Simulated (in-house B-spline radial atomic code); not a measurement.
# At⁹⁺: excited configurations in jj coupling

How much energy does it take to promote electrons of At⁹⁺ to other shells? Each configuration is solved by itself and compared with the reference.

Method: Dirac-Hartree-Fock, average of configuration, Fermi nucleus, basis-set limit. Code: in-house B-spline radial atomic code version 1.

### Step 1. Starting point

```
element       : astatine (Z = 85)
charge        : +9
electrons     : 76
configuration : 1s2 2s2 2p6 3s2 3p6 3d10 4s2 4p6 4d10 4f14 5s2 5p6 5d-4 5d+4
Hamiltonian   : Dirac-Coulomb
nucleus       : Fermi, rms radius 5.539 fm
```

In configurations, a minus sign after the shell means j = l − 1/2 and a plus sign j = l + 1/2; the count of electrons follows.

Settings, as recorded:

```ini
Z = 85
electrons = 76.0
configuration = 1s2 2s2 2p6 3s2 3p6 3d10 4s2 4p6 4d10 4f14 5s2 5p6 5d-4 5d+4
hamiltonian = dirac
method = hf
spin_polarised = False
nucleus = fermi
rms_radius = 5.539118752509976
mass_number = 210
atomic_mass = 209.987147423
speed_of_light = 137.035999084
```

This reference run was done before. Its total energy is -22888.573583 hartree, and its levels are (the highest eight at most):

```
orbital  occupation  energy (eV)  <r> (bohr)
  4d5/2           6      -656.96      0.4096
  4f5/2           6      -358.97      0.4124
  4f7/2           8      -352.03      0.4177
  5s1/2           2      -340.12      0.7891
  5p1/2           2      -288.34      0.8295
  5p3/2           4      -254.15      0.9004
  5d3/2           4      -176.25       1.026
  5d5/2           4      -171.27       1.053
```

### Step 2. Configuration 1s2 2s2 2p6 3s2 3p6 3d10 4s2 4p6 4d10 4f-6 4f+7 5s2 5p6 5d-3 5d+5 8f+1

Changes to the settings of step 1:

```diff
@@ -2,3 +2,3 @@
 electrons = 76.0
-configuration = 1s2 2s2 2p6 3s2 3p6 3d10 4s2 4p6 4d10 4f14 5s2 5p6 5d-4 5d+4
+configuration = 1s2 2s2 2p6 3s2 3p6 3d10 4s2 4p6 4d10 4f-6 4f+7 5s2 5p6 5d-3 5d+5 8f+1
 hamiltonian = dirac
```

Results of the run (chosen fields of its result record, rounded):

```text
status: converged
iterations: 9
energy [hartree]: {"total": -22876.8604649, "kinetic": 26965.2724263, "nuclear": -57720.4547406, "coulomb": 8275.9080778, "exact_exchange": -397.586228431}
breit [hartree]: {"gaunt": 31.51605, "retardation": -3.339153, "frequency_dependence": -0.6761582}
qed [hartree]: {"self_energy": 24.27446, "uehling": -5.403008, "wichmann_kroll": 0.2608994}
recoil [hartree]: 0.03525822
total_with_corrections [hartree]: -22830.1921183
orbitals [hartree, bohr; first row names the columns]:
  - ["name", "occ", "eps", "<r>"]
  - ["1s1/2", 2.0, -3548.3958, 0.015288]
  - ["2s1/2", 2.0, -654.21776, 0.063562]
  - ["2p1/2", 2.0, -628.25445, 0.052034]
  - ["2p3/2", 4.0, -532.58194, 0.061292]
  - ["3s1/2", 2.0, -167.23303, 0.16505]
  - ["3p1/2", 2.0, -155.55791, 0.15593]
  - ["3p3/2", 4.0, -133.70438, 0.17262]
  - ["3d3/2", 4.0, -114.91906, 0.1499]
  - ["3d5/2", 6.0, -110.32869, 0.15488]
  - ["4s1/2", 2.0, -45.595371, 0.36183]
  - ["4p1/2", 2.0, -40.451182, 0.36213]
  - ["4p3/2", 4.0, -34.844043, 0.395]
  - ["4d3/2", 4.0, -26.506285, 0.39652]
  - ["4d5/2", 6.0, -25.376907, 0.40712]
  - ["4f5/2", 6.0, -14.508403, 0.40637]
  - ["4f7/2", 7.0, -14.232351, 0.412]
  - ["5s1/2", 2.0, -13.392466, 0.77808]
  - ["5p1/2", 2.0, -11.387819, 0.81427]
  - ["5p3/2", 4.0, -10.180851, 0.88348]
  - ["5d3/2", 3.0, -7.1955617, 0.99439]
  - ["5d5/2", 5.0, -7.0090813, 1.02]
  - ["8f7/2", 1.0, -1.0783086, 6.3896]
sum_r [bohr^k]: {"-1": 679.1408, "1": 36.9388, "2": 67.78141}
energy_minus_base [hartree]: 11.7131185
energy_minus_base_with_corrections [hartree]: 11.7244799
```

Run time: 1.5 s. Hardware: 1 thread, shared host.

energy_minus_base is the energy less that of the reference run.

### Step 3. 1s2 2s2 2p6 3s2 3p6 3d10 4s2 4p6 4d-3 4d+6 4f14 5s2 5p6 5d-4 5d+4 7d-1

Changes to the settings of step 2:

```diff
@@ -2,3 +2,3 @@
 electrons = 76.0
-configuration = 1s2 2s2 2p6 3s2 3p6 3d10 4s2 4p6 4d10 4f-6 4f+7 5s2 5p6 5d-3 5d+5 8f+1
+configuration = 1s2 2s2 2p6 3s2 3p6 3d10 4s2 4p6 4d-3 4d+6 4f14 5s2 5p6 5d-4 5d+4 7d-1
 hamiltonian = dirac
```

Results of the run:

```text
status: converged
iterations: 9
energy [hartree]: {"total": -22865.69757, "kinetic": 26952.001031, "nuclear": -57702.6499978, "coulomb": 8281.66999202, "exact_exchange": -396.718595128}
breit [hartree]: {"gaunt": 31.46897, "retardation": -3.333266, "frequency_dependence": -0.6764322}
qed [hartree]: {"self_energy": 24.2761, "uehling": -5.403288, "wichmann_kroll": 0.2609128}
recoil [hartree]: 0.03526737
total_with_corrections [hartree]: -22819.0693132
orbitals [hartree, bohr; first row names the columns]:
  - ["name", "occ", "eps", "<r>"]
  - ["1s1/2", 2.0, -3548.612, 0.015288]
  - ["2s1/2", 2.0, -654.34854, 0.063555]
  - ["2p1/2", 2.0, -628.39003, 0.052025]
  - ["2p3/2", 4.0, -532.72621, 0.061282]
  - ["3s1/2", 2.0, -167.14699, 0.165]
  - ["3p1/2", 2.0, -155.46611, 0.15587]
  - ["3p3/2", 4.0, -133.62938, 0.17258]
  - ["3d3/2", 4.0, -114.80439, 0.14998]
  - ["3d5/2", 6.0, -110.29797, 0.15485]
  - ["4s1/2", 2.0, -45.423112, 0.36182]
  - ["4p1/2", 2.0, -40.13244, 0.36208]
  - ["4p3/2", 4.0, -34.718711, 0.395]
  - ["4d3/2", 3.0, -26.364863, 0.39855]
  - ["4d5/2", 6.0, -25.313873, 0.40698]
  - ["4f5/2", 6.0, -14.258727, 0.40711]
  - ["4f7/2", 8.0, -14.113496, 0.41185]
  - ["5s1/2", 2.0, -13.260438, 0.77813]
  - ["5p1/2", 2.0, -11.319706, 0.81572]
  - ["5p3/2", 4.0, -10.01445, 0.88323]
  - ["5d3/2", 4.0, -7.0626729, 0.99435]
  - ["5d5/2", 4.0, -6.8778678, 1.0204]
  - ["7d3/2", 1.0, -1.9867128, 3.5556]
sum_r [bohr^k]: {"-1": 678.9313, "1": 34.10597, "2": 35.90127}
energy_minus_base [hartree]: 22.8760134
energy_minus_base_with_corrections [hartree]: 22.847285
```

Run time: 1.4 s. Hardware: 1 thread, shared host.

### Step 4. Configuration 1s2 2s2 2p6 3s2 3p6 3d10 4s2 4p6 4d-3 4d+6 4f14 5s2 5p6 5d-2 5d+6 7s1

Changes to the settings of step 3:

```diff
@@ -2,3 +2,3 @@
 electrons = 76.0
-configuration = 1s2 2s2 2p6 3s2 3p6 3d10 4s2 4p6 4d-3 4d+6 4f14 5s2 5p6 5d-4 5d+4 7d-1
+configuration = 1s2 2s2 2p6 3s2 3p6 3d10 4s2 4p6 4d-3 4d+6 4f14 5s2 5p6 5d-2 5d+6 7s1
 hamiltonian = dirac
```

Results of the run:

```text
status: converged
iterations: 9
energy [hartree]: {"total": -22866.1735588, "kinetic": 26952.1991698, "nuclear": -57707.1860001, "coulomb": 8285.65318744, "exact_exchange": -396.839915892}
breit [hartree]: {"gaunt": 31.46438, "retardation": -3.3334, "frequency_dependence": -0.6766638}
qed [hartree]: {"self_energy": 24.2792, "uehling": -5.403779, "wichmann_kroll": 0.2609355}
recoil [hartree]: 0.03526825
total_with_corrections [hartree]: -22819.547617
orbitals [hartree, bohr; first row names the columns]:
  - ["name", "occ", "eps", "<r>"]
  - ["1s1/2", 2.0, -3548.5688, 0.015288]
  - ["2s1/2", 2.0, -654.30583, 0.063554]
  - ["2p1/2", 2.0, -628.33074, 0.052024]
  - ["2p3/2", 4.0, -532.69263, 0.061282]
  - ["3s1/2", 2.0, -167.099, 0.165]
  - ["3p1/2", 2.0, -155.41264, 0.15586]
  - ["3p3/2", 4.0, -133.58273, 0.17258]
  - ["3d3/2", 4.0, -114.73596, 0.15001]
  - ["3d5/2", 6.0, -110.26081, 0.15484]
  - ["4s1/2", 2.0, -45.374669, 0.3618]
  - ["4p1/2", 2.0, -40.062834, 0.36219]
  - ["4p3/2", 4.0, -34.675067, 0.39495]
  - ["4d3/2", 3.0, -26.281777, 0.39541]
  - ["4d5/2", 6.0, -25.285414, 0.40639]
  - ["4f5/2", 6.0, -14.192742, 0.4066]
  - ["4f7/2", 8.0, -14.071549, 0.41211]
  - ["5s1/2", 2.0, -13.203942, 0.7777]
  - ["5p1/2", 2.0, -11.111586, 0.81375]
  - ["5p3/2", 4.0, -10.030485, 0.88357]
  - ["5d3/2", 2.0, -6.9777388, 0.99799]
  - ["5d5/2", 6.0, -6.8286562, 1.0201]
  - ["7s1/2", 1.0, -2.7737504, 2.7592]
sum_r [bohr^k]: {"-1": 678.9847, "1": 33.34999, "2": 30.34253}
energy_minus_base [hartree]: 22.4000246
energy_minus_base_with_corrections [hartree]: 22.3689812
```

Wall time 1.4 s (1 thread, shared host).

### Step 5. Configuration 1s2 2s2 2p6 3s2 3p6 3d10 4s2 4p6 4d10 4f-6 4f+7 5s2 5p6 5d-3 5d+5 9s1

Changes to the settings of step 4:

```diff
@@ -2,3 +2,3 @@
 electrons = 76.0
-configuration = 1s2 2s2 2p6 3s2 3p6 3d10 4s2 4p6 4d-3 4d+6 4f14 5s2 5p6 5d-2 5d+6 7s1
+configuration = 1s2 2s2 2p6 3s2 3p6 3d10 4s2 4p6 4d10 4f-6 4f+7 5s2 5p6 5d-3 5d+5 9s1
 hamiltonian = dirac
```

Results of the run:

```text
status: converged
iterations: 9
energy [hartree]: {"total": -22877.0519003, "kinetic": 26965.6159786, "nuclear": -57721.370174, "coulomb": 8276.2843199, "exact_exchange": -397.582024773}
breit [hartree]: {"gaunt": 31.51673, "retardation": -3.339223, "frequency_dependence": -0.6761489}
qed [hartree]: {"self_energy": 24.27511, "uehling": -5.40315, "wichmann_kroll": 0.260906}
recoil [hartree]: 0.03525875
total_with_corrections [hartree]: -22830.382417
orbitals [hartree, bohr; first row names the columns]:
  - ["name", "occ", "eps", "<r>"]
  - ["1s1/2", 2.0, -3548.3879, 0.015288]
  - ["2s1/2", 2.0, -654.21234, 0.063563]
  - ["2p1/2", 2.0, -628.24834, 0.052034]
  - ["2p3/2", 4.0, -532.57616, 0.061292]
  - ["3s1/2", 2.0, -167.22937, 0.16505]
  - ["3p1/2", 2.0, -155.55394, 0.15593]
  - ["3p3/2", 4.0, -133.7002, 0.17262]
  - ["3d3/2", 4.0, -114.915, 0.1499]
  - ["3d5/2", 6.0, -110.32417, 0.15488]
  - ["4s1/2", 2.0, -45.591438, 0.36183]
  - ["4p1/2", 2.0, -40.446777, 0.36212]
  - ["4p3/2", 4.0, -34.839414, 0.395]
  - ["4d3/2", 4.0, -26.501651, 0.39651]
  - ["4d5/2", 6.0, -25.372043, 0.40712]
  - ["4f5/2", 6.0, -14.503882, 0.40636]
  - ["4f7/2", 7.0, -14.227087, 0.412]
  - ["5s1/2", 2.0, -13.387993, 0.77796]
  - ["5p1/2", 2.0, -11.38269, 0.81421]
  - ["5p3/2", 4.0, -10.174797, 0.88343]
  - ["5d3/2", 3.0, -7.1897259, 0.99424]
  - ["5d5/2", 5.0, -7.0020073, 1.02]
  - ["9s1/2", 1.0, -1.2697223, 5.9437]
sum_r [bohr^k]: {"-1": 679.1516, "1": 36.49154, "2": 61.06887}
energy_minus_base [hartree]: 11.5216831
energy_minus_base_with_corrections [hartree]: 11.5341811
```

Run time: 1.6 s. Hardware: 1 thread, shared host.

### Step 6. 1s2 2s2 2p6 3s2 3p6 3d10 4s2 4p6 4d10 4f-5 4f+8 5s2 5p6 5d-4 5d+5

Changes to the settings of step 5:

```diff
@@ -2,3 +2,3 @@
 electrons = 76.0
-configuration = 1s2 2s2 2p6 3s2 3p6 3d10 4s2 4p6 4d10 4f-6 4f+7 5s2 5p6 5d-3 5d+5 9s1
+configuration = 1s2 2s2 2p6 3s2 3p6 3d10 4s2 4p6 4d10 4f-5 4f+8 5s2 5p6 5d-4 5d+5
 hamiltonian = dirac
```

Results of the run:

```text
status: converged
iterations: 9
energy [hartree]: {"total": -22882.110889, "kinetic": 26970.0843194, "nuclear": -57781.633155, "coulomb": 8328.46031356, "exact_exchange": -399.022367008}
breit [hartree]: {"gaunt": 31.51262, "retardation": -3.339591, "frequency_dependence": -0.6760752}
qed [hartree]: {"self_energy": 24.2742, "uehling": -5.402844, "wichmann_kroll": 0.2608915}
recoil [hartree]: 0.03526036
total_with_corrections [hartree]: -22835.4464209
orbitals [hartree, bohr; first row names the columns]:
  - ["name", "occ", "eps", "<r>"]
  - ["1s1/2", 2.0, -3547.6709, 0.015288]
  - ["2s1/2", 2.0, -653.49453, 0.063563]
  - ["2p1/2", 2.0, -627.53358, 0.052034]
  - ["2p3/2", 4.0, -531.8568, 0.061293]
  - ["3s1/2", 2.0, -166.5248, 0.16505]
  - ["3p1/2", 2.0, -154.81661, 0.15591]
  - ["3p3/2", 4.0, -133.01593, 0.17265]
  - ["3d3/2", 4.0, -114.15433, 0.14982]
  - ["3d5/2", 6.0, -109.65981, 0.15494]
  - ["4s1/2", 2.0, -44.893904, 0.36187]
  - ["4p1/2", 2.0, -39.693482, 0.36216]
  - ["4p3/2", 4.0, -34.170931, 0.39506]
  - ["4d3/2", 4.0, -25.704333, 0.39635]
  - ["4d5/2", 6.0, -24.750052, 0.40711]
  - ["4f5/2", 5.0, -13.777645, 0.40722]
  - ["4f7/2", 8.0, -13.55937, 0.41223]
  - ["5s1/2", 2.0, -12.759575, 0.78187]
  - ["5p1/2", 2.0, -10.812399, 0.82049]
  - ["5p3/2", 4.0, -9.5696711, 0.89025]
  - ["5d3/2", 4.0, -6.6057235, 1.0106]
  - ["5d5/2", 5.0, -6.4280286, 1.0361]
sum_r [bohr^k]: {"-1": 679.8605, "1": 31.7473, "2": 23.41}
energy_minus_base [hartree]: 6.4626944
energy_minus_base_with_corrections [hartree]: 6.47017722
```

Run time: 1.3 s. Hardware: 1 thread, shared host.

### Step 7. 1s2 2s2 2p6 3s2 3p6 3d10 4s2 4p6 4d10 4f14 5s2 5p-1 5p+4 5d-4 5d+4 8g-1

Changes to the settings of step 6:

```diff
@@ -2,3 +2,3 @@
 electrons = 76.0
-configuration = 1s2 2s2 2p6 3s2 3p6 3d10 4s2 4p6 4d10 4f-5 4f+8 5s2 5p6 5d-4 5d+5
+configuration = 1s2 2s2 2p6 3s2 3p6 3d10 4s2 4p6 4d10 4f14 5s2 5p-1 5p+4 5d-4 5d+4 8g-1
 hamiltonian = dirac
```

Results of the run:

```text
status: converged
iterations: 9
energy [hartree]: {"total": -22878.8522481, "kinetic": 26962.3546019, "nuclear": -57748.9007389, "coulomb": 8306.56664049, "exact_exchange": -398.872751644}
breit [hartree]: {"gaunt": 31.48172, "retardation": -3.334584, "frequency_dependence": -0.6762284}
qed [hartree]: {"self_energy": 24.26945, "uehling": -5.402065, "wichmann_kroll": 0.2608484}
recoil [hartree]: 0.03526346
total_with_corrections [hartree]: -22832.2178419
orbitals [hartree, bohr; first row names the columns]:
  - ["name", "occ", "eps", "<r>"]
  - ["1s1/2", 2.0, -3548.0186, 0.015288]
  - ["2s1/2", 2.0, -653.72292, 0.063558]
  - ["2p1/2", 2.0, -627.77621, 0.052031]
  - ["2p3/2", 4.0, -532.08836, 0.061286]
  - ["3s1/2", 2.0, -166.63746, 0.16505]
  - ["3p1/2", 2.0, -154.9432, 0.15594]
  - ["3p3/2", 4.0, -133.12348, 0.17264]
  - ["3d3/2", 4.0, -114.3229, 0.14987]
  - ["3d5/2", 6.0, -109.76392, 0.15493]
  - ["4s1/2", 2.0, -45.133776, 0.3627]
  - ["4p1/2", 2.0, -39.955601, 0.36355]
  - ["4p3/2", 4.0, -34.445602, 0.39629]
  - ["4d3/2", 4.0, -26.078562, 0.39777]
  - ["4d5/2", 6.0, -25.025513, 0.40916]
  - ["4f5/2", 6.0, -14.064728, 0.41104]
  - ["4f7/2", 8.0, -13.816086, 0.41658]
  - ["5s1/2", 2.0, -13.178916, 0.78382]
  - ["5p1/2", 1.0, -11.388453, 0.82121]
  - ["5p3/2", 4.0, -10.043804, 0.89066]
  - ["5d3/2", 4.0, -7.079148, 1.01]
  - ["5d5/2", 4.0, -6.9613293, 1.0301]
  - ["8g7/2", 1.0, -0.8101447, 8.1763]
sum_r [bohr^k]: {"-1": 679.4754, "1": 38.53932, "2": 97.84844}
energy_minus_base [hartree]: 9.72133533
energy_minus_base_with_corrections [hartree]: 9.69875622
```

Wall time 1.6 s (1 thread, shared host).

### Step 8. All configurations in order

| net move | configuration | energy above the reference (eV) | with Breit, QED, recoil (eV) | largest <r> (bohr) |
| --- | --- | --- | --- | --- |
| 4f5/2 → 5d5/2 | 1s2 2s2 2p6 3s2 3p6 3d10 4s2 4p6 4d10 4f-5 4f+8 5s2 5p6 5d-4 5d+5 | 175.86 | 176.06 | 1.04 |
| 5p1/2 → 8g7/2 | 1s2 2s2 2p6 3s2 3p6 3d10 4s2 4p6 4d10 4f14 5s2 5p-1 5p+4 5d-4 5d+4 8g-1 | 264.53 | 263.92 | 8.18 |
| 4f7/2, 5d3/2 → 5d5/2, 9s | 1s2 2s2 2p6 3s2 3p6 3d10 4s2 4p6 4d10 4f-6 4f+7 5s2 5p6 5d-3 5d+5 9s1 | 313.52 | 313.86 | 5.94 |
| 4f7/2, 5d3/2 → 5d5/2, 8f7/2 | 1s2 2s2 2p6 3s2 3p6 3d10 4s2 4p6 4d10 4f-6 4f+7 5s2 5p6 5d-3 5d+5 8f+1 | 318.73 | 319.04 | 6.39 |
| 4d3/2, 2×5d3/2 → 2×5d5/2, 7s | 1s2 2s2 2p6 3s2 3p6 3d10 4s2 4p6 4d-3 4d+6 4f14 5s2 5p6 5d-2 5d+6 7s1 | 609.54 | 608.69 | 2.76 |
| 4d3/2 → 7d3/2 | 1s2 2s2 2p6 3s2 3p6 3d10 4s2 4p6 4d-3 4d+6 4f14 5s2 5p6 5d-4 5d+4 7d-1 | 622.49 | 621.71 | 3.56 |

The lowest of them is 4f5/2 → 5d5/2 at 175.86 eV and the highest 4d3/2 → 7d3/2 at 622.49 eV. Koopmans' estimate of the ionisation threshold is 171.27 eV; 6 configurations exceed it by over 2 % and could autoionise. Two partly filled shells share a symmetry and can mix in the average, which may lower the energy, for: 4f7/2, 5d3/2 → 5d5/2, 8f7/2; 4d3/2, 2×5d3/2 → 2×5d5/2, 7s; 4d3/2 → 7d3/2. These are averages over configurations, without correlation, not spectroscopic levels.
